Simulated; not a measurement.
**CH8N2OSi: molecular dynamics**

Purpose: to follow the molecule's vibrations and see whether its bonds hold. The start is relaxed first. Runs: 100 steps of 0.5 fs under a Langevin thermostat at 400 K; 100 steps of 0.5 fs under a Nosé-Hoover thermostat at 200 K; 100 steps of 0.5 fs at constant energy (fourth-order Milne integrator), with velocities drawn for 2000 K. SMILES of the start: CO[SiH](N)N.

All numbers below are computed with an electronic-structure code (RKS PBE0-D4/STO-3G).

## 1. The starting structure

Bond lengths: Si1–H2 1.460 Å, Si1–N3 1.820 Å, N3–H4 1.060 Å, N3–H5 1.060 Å, Si1–O6 1.679 Å, O6–C7 1.420 Å, C7–H8 1.110 Å, C7–H9 1.110 Å, C7–H10 1.110 Å, Si1–N11 1.819 Å, N11–H12 1.060 Å, N11–H13 1.060 Å. Angles (14 of 19 angles, heavy atoms first): N3–Si1–O6 109.5°, N3–Si1–N11 109.5°, O6–Si1–N11 109.5°, Si1–O6–C7 125.0°, H2–Si1–N3 109.5°, H2–Si1–O6 109.5°, H2–Si1–N11 109.5°, Si1–N3–H4 120.0°, Si1–N3–H5 120.0°, O6–C7–H8 109.5°, O6–C7–H9 109.5°, O6–C7–H10 109.5°, Si1–N11–H12 120.0°, Si1–N11–H13 120.0°.

Coordinates:

```xyz
13

Si    0.0000    0.0000    0.0000
H     0.0000    0.0000    1.4600
N     1.7163    0.0000   -0.6061
H     2.2145   -0.9180   -0.7868
H     2.2175    0.9180   -0.7783
O    -0.7913    1.3709   -0.5594
C    -2.1512    1.4177   -0.9653
H    -2.7687    0.8215   -0.2614
H    -2.5023    2.4707   -0.9639
H    -2.2473    0.9975   -1.9882
N    -0.8572   -1.4851   -0.6061
H    -1.3922   -2.1014    0.0704
H    -0.8219   -1.7344   -1.6357
```

## 2. Preparing the start

input.yaml reads:

```yaml
crystal:
  periodic: [false, false, false]
  atoms:
    - { symbol: Si, position_ang: [0.0, 0.0, 0.0] }
    - { symbol: H, position_ang: [0.0, 0.0, 1.46] }
    - { symbol: "N", position_ang: [1.7163, 0.0, -0.6061] }
    - { symbol: H, position_ang: [2.2145, -0.918, -0.7868] }
    - { symbol: H, position_ang: [2.2175, 0.918, -0.7783] }
    - { symbol: O, position_ang: [-0.7913, 1.3709, -0.5594] }
    - { symbol: C, position_ang: [-2.1512, 1.4177, -0.9653] }
    - { symbol: H, position_ang: [-2.7687, 0.8215, -0.2614] }
    - { symbol: H, position_ang: [-2.5023, 2.4707, -0.9639] }
    - { symbol: H, position_ang: [-2.2473, 0.9975, -1.9882] }
    - { symbol: "N", position_ang: [-0.8572, -1.4851, -0.6061] }
    - { symbol: H, position_ang: [-1.3922, -2.1014, 0.0704] }
    - { symbol: H, position_ang: [-0.8219, -1.7344, -1.6357] }
basis:
  gaussian: { orbitals: STO-3G }
hamiltonian:
  xc: pbe0
  dispersion: d4
relax:
  f_tol: 0.02
  max_steps: 40
output:
  orbitals: {}
```

Started as:

```sh
dft run input.yaml --threads 1 --pin off --max-ram 2048MiB --backend cpu --events-out ev --progress --plain --runs-dir out
```

Log (excerpt; [...] marks lines left out):

```text
Warning: RAYON_NUM_THREADS=1 ignored (pool sized by the plan → 1); use --threads N
[...]
Functional definition: PBE0
[...]
532 factors; integrals over basis functions are off by at most 9.4e-6 eV
[...]
mean field -13890.17979877 eV, -510.4546925029 hartree, gradient 6.5e-6 eV, S^2 0.000000; 0 other end points of the search recorded, 0 dependent functions left out
[...]
reference -13890.17982045 eV, -510.4546932995 hartree; 25, 25 occupied and 12, 12 virtual orbitals, 532 factors
relax step   1: F+E_penalty+E_count = -13890.39123966 eV  Δ(F+E_penalty+E_count) = +0.000e0 eV  max|allowed force component| = 2.901e0 eV/Å  Δτ_max = 0.0000 Å  (22 SCF iters, accepted)
[...]
relax step  10: F+E_penalty+E_count = -13891.39984967 eV  Δ(F+E_penalty+E_count) = -1.186e-2 eV  max|allowed force component| = 1.772e-1 eV/Å  Δτ_max = 0.0830 Å  (25 SCF iters, accepted)
[...]
relax step  13: F+E_penalty+E_count = -13891.41236143 eV  Δ(F+E_penalty+E_count) = -1.335e-3 eV  max|allowed force component| = 4.409e-2 eV/Å  Δτ_max = 0.0435 Å  (25 SCF iters, accepted)
[...]
relax step  14: F+E_penalty+E_count = -13891.41298100 eV  Δ(F+E_penalty+E_count) = -6.196e-4 eV  max|allowed force component| = 2.308e-2 eV/Å  Δτ_max = 0.0307 Å  (25 SCF iters, accepted)
[...]
relax step  15: F+E_penalty+E_count = -13891.41346137 eV  Δ(F+E_penalty+E_count) = -4.804e-4 eV  max|allowed force component| = 3.552e-2 eV/Å  Δτ_max = 0.0370 Å  (25 SCF iters, accepted)
[...]
534 factors; integrals over basis functions are off by at most 1.6e-5 eV
```

## 3. More of the same log: start relaxed

Output, continued:

```text
mean field -13891.20007229 eV, -510.4921868631 hartree, gradient 1.9e-5 eV, S^2 0.000000; 0 other end points of the search recorded, 0 dependent functions left out
the calculation of the forces begins
reference -13891.20009253 eV, -510.4921876068 hartree; 25, 25 occupied and 12, 12 virtual orbitals, 534 factors
relax step  16: F+E_penalty+E_count = -13891.41357726 eV  Δ(F+E_penalty+E_count) = -1.159e-4 eV  max|allowed force component| = 1.904e-1 eV/Å  Δτ_max = 0.0746 Å  (24 SCF iters, accepted)
these checks for a lower state are left out or cut short: starts, cluster_reference, orbital_swaps, neighbouring_geometries, increment
534 factors; integrals over basis functions are off by at most 1.6e-5 eV
mean field -13891.20112882 eV, -510.4922256898 hartree, gradient 1.9e-5 eV, S^2 0.000000; 0 other end points of the search recorded, 0 dependent functions left out
the calculation of the forces begins
reference -13891.20114907 eV, -510.4922264342 hartree; 25, 25 occupied and 12, 12 virtual orbitals, 534 factors
relax step  17: F+E_penalty+E_count = -13891.41461352 eV  Δ(F+E_penalty+E_count) = -1.036e-3 eV  max|allowed force component| = 6.283e-2 eV/Å  Δτ_max = 0.0194 Å  (25 SCF iters, accepted)
these checks for a lower state are left out or cut short: starts, cluster_reference, orbital_swaps, neighbouring_geometries, increment
534 factors; integrals over basis functions are off by at most 1.6e-5 eV
mean field evaluation 128: about -13891.2343 eV, gradient 4.1e-3 eV
mean field -13891.20143569 eV, -510.4922369671 hartree, gradient 1.9e-5 eV, S^2 0.000000; 0 other end points of the search recorded, 0 dependent functions left out
the calculation of the forces begins
reference -13891.20145594 eV, -510.4922377114 hartree; 25, 25 occupied and 12, 12 virtual orbitals, 534 factors
relax step  18: F+E_penalty+E_count = -13891.41495474 eV  Δ(F+E_penalty+E_count) = -3.412e-4 eV  max|allowed force component| = 3.825e-2 eV/Å  Δτ_max = 0.0245 Å  (25 SCF iters, accepted)
these checks for a lower state are left out or cut short: starts, cluster_reference, orbital_swaps, neighbouring_geometries, increment
534 factors; integrals over basis functions are off by at most 1.6e-5 eV
mean field -13891.20235235 eV, -510.4922706536 hartree, gradient 1.9e-5 eV, S^2 0.000000; 0 other end points of the search recorded, 0 dependent functions left out
the calculation of the forces begins
reference -13891.20237255 eV, -510.4922713960 hartree; 25, 25 occupied and 12, 12 virtual orbitals, 534 factors
relax step  19: F+E_penalty+E_count = -13891.41594787 eV  Δ(F+E_penalty+E_count) = -9.931e-4 eV  max|allowed force component| = 3.646e-2 eV/Å  Δτ_max = 0.0436 Å  (24 SCF iters, accepted)
these checks for a lower state are left out or cut short: starts, cluster_reference, orbital_swaps, neighbouring_geometries, increment
534 factors; integrals over basis functions are off by at most 1.7e-5 eV
mean field -13891.19474981 eV, -510.4919912654 hartree, gradient 2.2e-5 eV, S^2 0.000000; 0 other end points of the search recorded, 0 dependent functions left out
the calculation of the forces begins
reference -13891.19476979 eV, -510.4919920000 hartree; 25, 25 occupied and 12, 12 virtual orbitals, 534 factors
relax step  20: F+E_penalty+E_count = -13891.40852185 eV  Δ(F+E_penalty+E_count) = +7.426e-3 eV  max|allowed force component| = 5.981e-1 eV/Å  Δτ_max = 0.1440 Å  (23 SCF iters, rejected (line search))
these checks for a lower state are left out or cut short: starts, cluster_reference, orbital_swaps, neighbouring_geometries, increment
534 factors; integrals over basis functions are off by at most 1.6e-5 eV
mean field -13891.20310730 eV, -510.4922983978 hartree, gradient 1.9e-5 eV, S^2 0.000000; 0 other end points of the search recorded, 0 dependent functions left out
the calculation of the forces begins
reference -13891.20312740 eV, -510.4922991361 hartree; 25, 25 occupied and 12, 12 virtual orbitals, 534 factors
relax step  21: F+E_penalty+E_count = -13891.41693793 eV  Δ(F+E_penalty+E_count) = -9.901e-4 eV  max|allowed force component| = 4.117e-2 eV/Å  Δτ_max = 0.0720 Å  (24 SCF iters, accepted)
these checks for a lower state are left out or cut short: starts, cluster_reference, orbital_swaps, neighbouring_geometries, increment
534 factors; integrals over basis functions are off by at most 1.7e-5 eV
mean field evaluation 160: about -13891.2024 eV, gradient 1.9e-5 eV
mean field -13891.20243629 eV, -510.4922737386 hartree, gradient 1.9e-5 eV, S^2 0.000000; 0 other end points of the search recorded, 0 dependent functions left out
the calculation of the forces begins
reference -13891.20245627 eV, -510.4922744728 hartree; 25, 25 occupied and 12, 12 virtual orbitals, 534 factors
relax step  22: F+E_penalty+E_count = -13891.41636831 eV  Δ(F+E_penalty+E_count) = +5.696e-4 eV  max|allowed force component| = 2.147e-1 eV/Å  Δτ_max = 0.0745 Å  (24 SCF iters, rejected (line search))
these checks for a lower state are left out or cut short: starts, cluster_reference, orbital_swaps, neighbouring_geometries, increment
534 factors; integrals over basis functions are off by at most 1.6e-5 eV
mean field -13891.20367200 eV, -510.4923191501 hartree, gradient 1.9e-5 eV, S^2 0.000000; 0 other end points of the search recorded, 0 dependent functions left out
the calculation of the forces begins
reference -13891.20369206 eV, -510.4923198872 hartree; 25, 25 occupied and 12, 12 virtual orbitals, 534 factors
relax step  23: F+E_penalty+E_count = -13891.41743620 eV  Δ(F+E_penalty+E_count) = -4.983e-4 eV  max|allowed force component| = 4.824e-2 eV/Å  Δτ_max = 0.0373 Å  (25 SCF iters, accepted)
these checks for a lower state are left out or cut short: starts, cluster_reference, orbital_swaps, neighbouring_geometries, increment
534 factors; integrals over basis functions are off by at most 1.7e-5 eV
mean field -13891.20375008 eV, -510.4923220193 hartree, gradient 1.9e-5 eV, S^2 0.000000; 0 other end points of the search recorded, 0 dependent functions left out
the calculation of the forces begins
reference -13891.20377007 eV, -510.4923227540 hartree; 25, 25 occupied and 12, 12 virtual orbitals, 534 factors
relax step  24: F+E_penalty+E_count = -13891.41759910 eV  Δ(F+E_penalty+E_count) = -1.629e-4 eV  max|allowed force component| = 8.603e-2 eV/Å  Δτ_max = 0.0422 Å  (24 SCF iters, accepted)
these checks for a lower state are left out or cut short: starts, cluster_reference, orbital_swaps, neighbouring_geometries, increment
534 factors; integrals over basis functions are off by at most 1.7e-5 eV
mean field -13891.20389035 eV, -510.4923271743 hartree, gradient 1.9e-5 eV, S^2 0.000000; 0 other end points of the search recorded, 0 dependent functions left out
the calculation of the forces begins
reference -13891.20391034 eV, -510.4923279088 hartree; 25, 25 occupied and 12, 12 virtual orbitals, 534 factors
relax step  25: F+E_penalty+E_count = -13891.41776529 eV  Δ(F+E_penalty+E_count) = -1.662e-4 eV  max|allowed force component| = 3.905e-2 eV/Å  Δτ_max = 0.0045 Å  (20 SCF iters, accepted)
these checks for a lower state are left out or cut short: starts, cluster_reference, orbital_swaps, neighbouring_geometries, increment
534 factors; integrals over basis functions are off by at most 1.7e-5 eV
mean field -13891.20399713 eV, -510.4923310984 hartree, gradient 1.9e-5 eV, S^2 0.000000; 0 other end points of the search recorded, 0 dependent functions left out
the calculation of the forces begins
reference -13891.20401709 eV, -510.4923318317 hartree; 25, 25 occupied and 12, 12 virtual orbitals, 534 factors
relax step  26: F+E_penalty+E_count = -13891.41788659 eV  Δ(F+E_penalty+E_count) = -1.213e-4 eV  max|allowed force component| = 3.373e-2 eV/Å  Δτ_max = 0.0178 Å  (25 SCF iters, accepted)
these checks for a lower state are left out or cut short: starts, cluster_reference, orbital_swaps, neighbouring_geometries, increment
534 factors; integrals over basis functions are off by at most 1.7e-5 eV
mean field evaluation 192: about -13891.2040 eV, gradient 8.5e-4 eV
mean field -13891.20402091 eV, -510.4923319721 hartree, gradient 1.7e-5 eV, S^2 0.000000; 0 other end points of the search recorded, 0 dependent functions left out
the calculation of the forces begins
reference -13891.20404085 eV, -510.4923327048 hartree; 25, 25 occupied and 12, 12 virtual orbitals, 534 factors
relax step  27: F+E_penalty+E_count = -13891.41795494 eV  Δ(F+E_penalty+E_count) = -6.835e-5 eV  max|allowed force component| = 1.100e-2 eV/Å  Δτ_max = 0.0112 Å  (19 SCF iters, accepted)
534 factors; integrals over basis functions are off by at most 1.7e-5 eV
mean field -13891.20402091 eV, -510.4923319721 hartree, gradient 1.7e-5 eV, S^2 0.000000; 1 other end points of the search recorded, 0 dependent functions left out
the calculation of the forces begins
reference -13891.20404085 eV, -510.4923327048 hartree; 25, 25 occupied and 12, 12 virtual orbitals, 534 factors
Total energy: -13891.41797488 eV, -510.5001946354 hartree
Atom 0 at    -0.018420    -0.045398    -0.137216 Å, force     0.010292     0.002772    -0.000823 eV/Å
Atom 1 at    -0.390535    -0.108057     1.260351 Å, force     0.001466     0.002713     0.001908 eV/Å
Atom 2 at     1.708752     0.210292    -0.300947 Å, force    -0.011000     0.001962     0.003192 eV/Å
Atom 3 at     2.239966    -0.636639    -0.000003 Å, force    -0.002723     0.000107    -0.000867 eV/Å
Atom 4 at     1.977876     0.351348    -1.299768 Å, force     0.000873    -0.002220    -0.001870 eV/Å
Atom 5 at    -0.660869     1.326147    -0.941520 Å, force    -0.000449     0.000069     0.002875 eV/Å
Atom 6 at    -2.097141     1.391511    -0.781799 Å, force     0.003908    -0.002399    -0.001138 eV/Å
Atom 7 at    -2.425086     1.461361     0.277723 Å, force    -0.000444     0.000836    -0.000273 eV/Å
Atom 8 at    -2.453269     2.303131    -1.295977 Å, force     0.000554     0.000112     0.000682 eV/Å
Atom 9 at    -2.636769     0.530797    -1.233219 Å, force    -0.001168    -0.000387     0.000083 eV/Å
Atom 10 at    -0.547636    -1.568938    -0.820936 Å, force    -0.005680    -0.002284    -0.001817 eV/Å
Atom 11 at    -1.484269    -1.875406    -0.486891 Å, force     0.002950    -0.001427    -0.000751 eV/Å
Atom 12 at    -0.596399    -1.582748    -1.860599 Å, force     0.001422     0.000147    -0.001203 eV/Å
Dipole moment:    -0.315484    -0.267938    -0.163174 e Å
```

It took 81 s on 1 thread of Arm Neoverse V2, shared host; peak memory 0.15 GiB.

The steps of the relaxation:

```tsv
step	energy from step 1 (eV)	largest force component (eV/Å)
1	0.0000	2.9007
2	-0.6898	1.7335
3	-0.8079	0.4640
4	-0.8567	0.3158
5	-0.8758	0.7373
6	-0.9143	0.4742
7	-0.9551	0.5001
8	-0.9737	0.7391
9	-0.9967	0.3006
10	-1.0086	0.1772
11	-1.0168	0.2507
12	-1.0198	0.0902
13	-1.0211	0.0441
14	-1.0217	0.0231
15	-1.0222	0.0355
16	-1.0223	0.1904
17	-1.0234	0.0628
18	-1.0237	0.0382
19	-1.0247	0.0365
20x	-1.0173	0.5981
21	-1.0257	0.0412
22x	-1.0251	0.2147
23	-1.0262	0.0482
24	-1.0264	0.0860
25	-1.0265	0.0391
26	-1.0266	0.0337
27	-1.0267	0.0110
```

Step 1 is the start. 2 steps were tried and not accepted (20, 22; marked x where the table lists them).

After: Bond lengths: Si1–H2 1.448 Å, Si1–N3 1.754 Å, N3–H4 1.044 Å, N3–H5 1.044 Å, Si1–O6 1.715 Å, O6–C7 1.447 Å, C7–H8 1.111 Å, C7–H9 1.106 Å, C7–H10 1.112 Å, Si1–N11 1.752 Å, N11–H12 1.041 Å, N11–H13 1.041 Å. Angles (14 of 19 angles, heavy atoms first): N3–Si1–O6 102.0°, N3–Si1–N11 112.8°, O6–Si1–N11 113.5°, Si1–O6–C7 110.9°, H2–Si1–N3 110.5°, H2–Si1–O6 113.0°, H2–Si1–N11 105.2°, Si1–N3–H4 110.9°, Si1–N3–H5 111.3°, O6–C7–H8 113.6°, O6–C7–H9 107.8°, O6–C7–H10 113.7°, Si1–N11–H12 113.8°, Si1–N11–H13 114.6°.

## 4. Run 1

100 steps of 0.5 fs under a Langevin thermostat at 400 K, from the relaxed start. H is given a mass of 3.016 u.

input.yaml reads:

```yaml
crystal:
  periodic: [false, false, false]
  atoms:
    - { symbol: Si, position_ang: [-0.01842, -0.045398, -0.137216] }
    - { symbol: H, position_ang: [-0.390535, -0.108057, 1.260351] }
    - { symbol: "N", position_ang: [1.708752, 0.210292, -0.300947] }
    - { symbol: H, position_ang: [2.239966, -0.636639, -3.0e-06] }
    - { symbol: H, position_ang: [1.977876, 0.351348, -1.299768] }
    - { symbol: O, position_ang: [-0.660869, 1.326147, -0.94152] }
    - { symbol: C, position_ang: [-2.097141, 1.391511, -0.781799] }
    - { symbol: H, position_ang: [-2.425086, 1.461361, 0.277723] }
    - { symbol: H, position_ang: [-2.453269, 2.303131, -1.295977] }
    - { symbol: H, position_ang: [-2.636769, 0.530797, -1.233219] }
    - { symbol: "N", position_ang: [-0.547636, -1.568938, -0.820936] }
    - { symbol: H, position_ang: [-1.484269, -1.875406, -0.486891] }
    - { symbol: H, position_ang: [-0.596399, -1.582748, -1.860599] }
basis:
  gaussian: { orbitals: STO-3G }
hamiltonian:
  xc: pbe0
  dispersion: d4
md:
  timestep: 0.5
  n_steps: 100
  ensemble: nvt_langevin
  temperature: 400.0
  initial_velocities: maxwell_boltzmann
  seed: 607787
  friction: 0.02
  masses: [{ species: H, mass: 3.016 }]
```

Started as:

```sh
dft run input.yaml --threads 1 --pin off --max-ram 2048MiB --backend cpu --events-out ev --progress --plain --runs-dir out
```

Log (excerpt; [...] marks lines left out):

```text
Warning: RAYON_NUM_THREADS=1 ignored (pool sized by the plan → 1); use --threads N
[...]
[... 1 set-up line as earlier in the session ...]
[...]
537 factors; integrals over basis functions are off by at most 1.1e-5 eV
[...]
mean field -13891.20404023 eV, -510.4923326821 hartree, gradient 5.4e-5 eV, S^2 0.000000; 0 other end points of the search recorded, 0 dependent functions left out
[...]
reference -13891.20406019 eV, -510.4923334156 hartree; 25, 25 occupied and 12, 12 virtual orbitals, 537 factors
[...]
md step    24: t =    12.00 fs  T =   220.9 K  F+E_penalty+E_count = -13891.12332463 eV  E_kin = 0.371127 eV  (20 SCF iters)
[...]
md step    36: t =    18.00 fs  T =   345.2 K  F+E_penalty+E_count = -13891.13448734 eV  E_kin = 0.579993 eV  (26 SCF iters)
[...]
md step    46: t =    23.00 fs  T =   330.4 K  F+E_penalty+E_count = -13891.10201372 eV  E_kin = 0.555154 eV  (26 SCF iters)
md step    47: t =    23.50 fs  T =   309.3 K  F+E_penalty+E_count = -13891.11232978 eV  E_kin = 0.519745 eV  (26 SCF iters)
```

## 5. The log goes on: dynamics from the start

Output, continued (excerpt; [...] marks lines left out):

```text
md step    48: t =    24.00 fs  T =   331.4 K  F+E_penalty+E_count = -13891.11821764 eV  E_kin = 0.556834 eV  (26 SCF iters)
[...]
md step    61: t =    30.50 fs  T =   292.1 K  F+E_penalty+E_count = -13891.02797968 eV  E_kin = 0.490820 eV  (26 SCF iters)
[...]
md step    74: t =    37.00 fs  T =   373.6 K  F+E_penalty+E_count = -13890.96109869 eV  E_kin = 0.627739 eV  (26 SCF iters)
[...]
Atom 9 at    -2.838228     0.575604    -0.967496 Å, force     1.677421     0.921984    -0.300461 eV/Å
Atom 10 at    -0.628511    -1.562951    -1.054267 Å, force     0.272859     0.591175    -0.306880 eV/Å
Atom 11 at    -1.476103    -1.965417    -0.604152 Å, force    -0.162991     0.078801    -0.331476 eV/Å
Atom 12 at    -0.806864    -1.412577    -2.071841 Å, force    -0.378337    -0.545224     0.085073 eV/Å
Dipole moment:    -0.387366    -0.293668    -0.100663 e Å
```

Wall time 4.1 min (1 thread of Arm Neoverse V2, shared host); peak memory 0.1 GiB.

## 6. What the atoms did

The trajectory, every 4 steps (energies from step 0):

```tsv
time (fs)	T (K)	potential energy change (meV/atom)
0.0	369	0.0
2.0	305	7.4
4.0	207	18.8
6.0	206	21.2
8.0	227	22.1
10.0	223	22.9
12.0	221	22.7
14.0	241	18.6
16.0	287	15.7
18.0	345	21.8
20.0	329	27.9
22.0	322	26.7
24.0	331	23.1
26.0	347	26.3
28.0	273	33.6
30.0	296	31.7
32.0	341	26.3
34.0	354	29.5
36.0	350	35.8
38.0	390	33.7
40.0	344	34.1
42.0	316	38.1
44.0	300	39.2
46.0	303	38.6
48.0	378	34.5
50.0	384	28.5
```

time (fs), T (K) and a bar:
```
      0.0        369 ############################
      2.0        305 ##################
      4.5        192 
      6.5        220 ####
      8.5        237 #######
     11.0        222 #####
     13.0        231 ######
     15.0        292 ################
     17.5        301 #################
     19.5        337 #######################
     21.5        333 ######################
     24.0        331 ######################
     26.0        347 ########################
     28.5        249 #########
     30.5        292 ################
     32.5        367 ###########################
     35.0        346 ########################
     37.0        374 ############################
     39.0        379 #############################
     41.5        353 #########################
     43.5        294 ################
     45.5        295 ################
     48.0        378 #############################
     50.0        384 ##############################
```

(Part 1 of 3 ends here.)
